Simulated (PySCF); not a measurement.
# C2HCl2Si (SMILES C#C[Si](Cl)Cl) at UBLYP/cc-pVDZ

Aim: the energy change on altering one bond length of C2HCl2Si at UBLYP/cc-pVDZ, from 2 runs. 

The calculation is run with PySCF 2.14.0.

1 further run of the same task is left out (set aside as unsound or not needed).

## (1) Starting point

C2HCl2Si has 6 atoms, charge 0, and is taken as a doublet. SMILES: `C#C[Si](Cl)Cl`. Geometry: relaxed at PBE0-D4/def2-TZVP.

Bond lengths: C1–C2 1.208 Å, C2–Si3 1.804 Å, Si3–Cl4 2.043 Å, Si3–Cl5 2.043 Å, C1–H6 1.066 Å. Angles: C1–C2–Si3 172.9°, C2–Si3–Cl4 109.7°, C2–Si3–Cl5 109.7°, Cl4–Si3–Cl5 110.2°, C2–C1–H6 179.0°.

## (2) A single-point energy at UBLYP/cc-pVDZ

run.py

```python
from pyscf import gto, dft

molecule = gto.M(
    atom='''
C      1.324500     0.483500     1.111500
C      0.521500     0.095400     0.297200
Si    -0.504400    -0.583800    -1.021800
Cl    -1.914000    -1.830600    -0.226100
Cl    -1.406000     0.937000    -2.046300
H      2.020400     0.834500     1.839400
''',
    verbose=4,
    max_memory=1860,
    spin=1,
    basis='cc-pvdz',
)

mf = dft.UKS(molecule, xc='blyp')
mf.conv_tol = 1e-10
mf.grids.level = 5
mf.kernel()
if not mf.converged:
    mf = mf.newton().run(mf.mo_coeff, mf.mo_occ)

etot = mf.e_tot
print('E = %.10f Eh' % etot)
```

The run is started by

```
$ OMP_NUM_THREADS=1 python run.py
```

Standard output:

```text
PySCF version 2.14.0

[INPUT] num. atoms = 6
[INPUT] num. electrons = 61
[INPUT] charge = 0
[INPUT] spin (= nelec alpha-beta = 2S) = 1
[INPUT] symmetry False subgroup None
[INPUT] Mole.unit = angstrom
[INPUT] Symbol           X                Y                Z      unit          X                Y                Z       unit  Magmom
[INPUT]  1 C      1.324500000000   0.483500000000   1.111500000000 AA    2.502942251986   0.913682581227   2.100430587454 Bohr   0.0
[INPUT]  2 C      0.521500000000   0.095400000000   0.297200000000 AA    0.985492173961   0.180279872284   0.561626604221 Bohr   0.0
[INPUT]  3 Si    -0.504400000000  -0.583800000000  -1.021800000000 AA   -0.953177857231  -1.103222111521  -1.930922154081 Bohr   0.0
[INPUT]  4 Cl    -1.914000000000  -1.830600000000  -0.226100000000 AA   -3.616935802418  -3.459332643629  -0.427267076764 Bohr   0.0
[INPUT]  5 Cl    -1.406000000000   0.937000000000  -2.046300000000 AA   -2.656954931138   1.770673378717  -3.866946568697 Bohr   0.0
[INPUT]  6 H      2.020400000000   0.834500000000   1.839400000000 AA    3.818002662071   1.576976450950   3.475962233525 Bohr   0.0

nuclear repulsion = 293.774262189528
number of shells = 28
number of NR pGTOs = 182
number of NR cGTOs = 87
basis = cc-pvdz
ecp = {}

[... 85 lines left out ...]
converged SCF energy = -1286.66442436327  <S^2> = 0.75165096  2S+1 = 2.0016503
E = -1286.6644243633 Eh
```

Wall time 38 s (1 thread of Arm Neoverse V1, shared host); peak memory 0.47 GiB.

## (3) The distorted shape

run.py

```python
from pyscf import gto, dft

mol = gto.M(
    atom='''
C        1.632278       0.687265       1.507210
C        0.829278       0.299165       0.692910
Si      -0.504400      -0.583800      -1.021800
Cl      -1.914000      -1.830600      -0.226100
Cl      -1.406000       0.937000      -2.046300
H        2.328178       1.038265       2.235110
''',
    spin=1,
    basis='cc-pvdz',
    max_memory=1860,
    verbose=3,
)

mf = dft.UKS(mol, xc='blyp')
mf.grids.level = 5
mf.conv_tol = 1e-10
mf.kernel()
if not mf.converged:
    mf = mf.newton().run(mf.mo_coeff, mf.mo_occ)

e_tot = mf.e_tot
print('Final energy', e_tot)
```

The run is started by

```
$ OMP_NUM_THREADS=1 python run.py
```

Standard output:

```text
converged SCF energy = -1286.62183990952  <S^2> = 0.75251067  2S+1 = 2.0025091
Final energy -1286.621839909515
```

Run time: 48 s. Hardware: 1 thread of Arm Neoverse V1, shared host; peak memory 0.47 GiB.

## (4) Results

Level: UBLYP/cc-pVDZ.

| quantity | value |
| --- | --- |
| first shape: total energy | -1286.66442 Eh |
| first shape: dipole moment | 1.71 D |
| first shape: HOMO energy (highest over α and β) | -5.17 eV |
| first shape: LUMO energy (lowest over α and β) | -3.89 eV |
| first shape: ⟨S²⟩ | 0.752 |
| distorted shape: total energy | -1286.62184 Eh |
| distorted shape: dipole moment | 0.86 D |
| distorted shape: HOMO energy (highest over α and β) | -5.85 eV |
| distorted shape: LUMO energy (lowest over α and β) | -4.72 eV |
| distorted shape: ⟨S²⟩ | 0.753 |
| energy change with the C2–Si3 bond stretched from 1.804 to 2.345 Å | 1.159 eV |

With the C2–Si3 bond stretched from 1.804 to 2.345 Å the energy rises by 1.16 eV (112 kJ/mol). The first shape isn't relaxed at this level, so the change isn't measured from a minimum. Mulliken charges (first shape) run from -0.15 on Cl5 to +0.31 on Si3.
